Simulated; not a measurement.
# InSiSb: the cost of one run

Method: DFT PBE+D3(BJ), scalar-relativistic, plane waves, PAW.

9 further runs of the same task are left out: 9 set aside as unsound or not needed. Runs told in other sessions of the task aren't counted.

### 1 The starting structure

It takes space group P3m1 (No. 156, trigonal). The conventional cell has a = 4.645 Å, b = 4.645 Å, c = 17.875 Å, α = 90.00°, β = 90.00°, γ = 120.00°. Around In (site symmetry 3m) lie 3 Sb at 2.79 Å. Sb (site symmetry 3m) is surrounded by 3 In at 2.79 Å.

Structure file:

```xyz
2
Lattice="4.6453 0.0000 0.0000 -2.3227 4.0230 0.0000 0.0000 0.0000 17.8746" Properties=species:S:1:pos:R:3 pbc="T T T"
In    0.0000    2.6820    4.7746
Sb    2.3227    1.3410    4.0000
```

This is the clean substrate in the cell of the map, relaxed beforehand with the same method.

### 2 What is varied

Atoms count from 1 in the order of the input.

Si is moved over the surface cell at a fixed height above a rigid substrate; the origin of the map has the adsorbate above In1; the height is held at 2.80 Å.

The axes are (1) position of Si3 along the first surface vector, from above In1: 9 values from 0.000 to 0.889, periodic; (2) position of Si3 along the second surface vector, from above In1: 9 values from 0.000 to 0.889, periodic.

Nothing else is relaxed. Points are written as (first, second).

The two vectors of the plane (Å): (4.645, 0.000, 0.000); (-2.323, 4.023, 0.000).

### 3 The run at (0/9, 2/9) of the map's two axes

A dipole layer in the vacuum cancels the field that periodic copies would set up if the slab's two faces differ.

input.yaml reads:

```yaml
crystal:
  lattice:
    - [4.6453220799, 0.0, 0.0]
    - [-2.32266104, 4.0229669299, 0.0]
    - [0.0, 0.0, 17.87455784]
  atoms:
    - { symbol: In, position: [0.3333333333, 0.6666666667, 0.2671147383] }
    - { symbol: Sb, position: [0.6666666667, 0.3333333333, 0.2237817593] }
    - { symbol: Si, position: [0.3333333333, 0.8888888889, 0.4237619698], spin: 2.0 }
basis:
  ecutwfc: 420
kpoints:
  mp_grid: { grid: [6, 6, 1] }
hamiltonian:
  xc: pbe
  pseudopotentials: { kind: paw, paw: { folder: soft_1 } }
  dispersion: d3bj
scf:
  occupations: { method: gaussian, width: 0.05 }
output:
  forces: true
  eigenvalues: true
  populations: true
magnetization:
  spin_polarized: true
efield:
  axis: 3
  dipole_correction: true
  ramp_width: 0.04
```

The run is started by

```console
dft run input.yaml --threads 1 --pin off --max-ram 3072MiB --backend cpu --events-out ev --progress --plain --runs-dir out
```

**Question.** How long does this run take on 1 thread of Arm Neoverse V1, shared host, and how much memory does it need?

About 2.2 min, with a peak of 0.59 GiB.
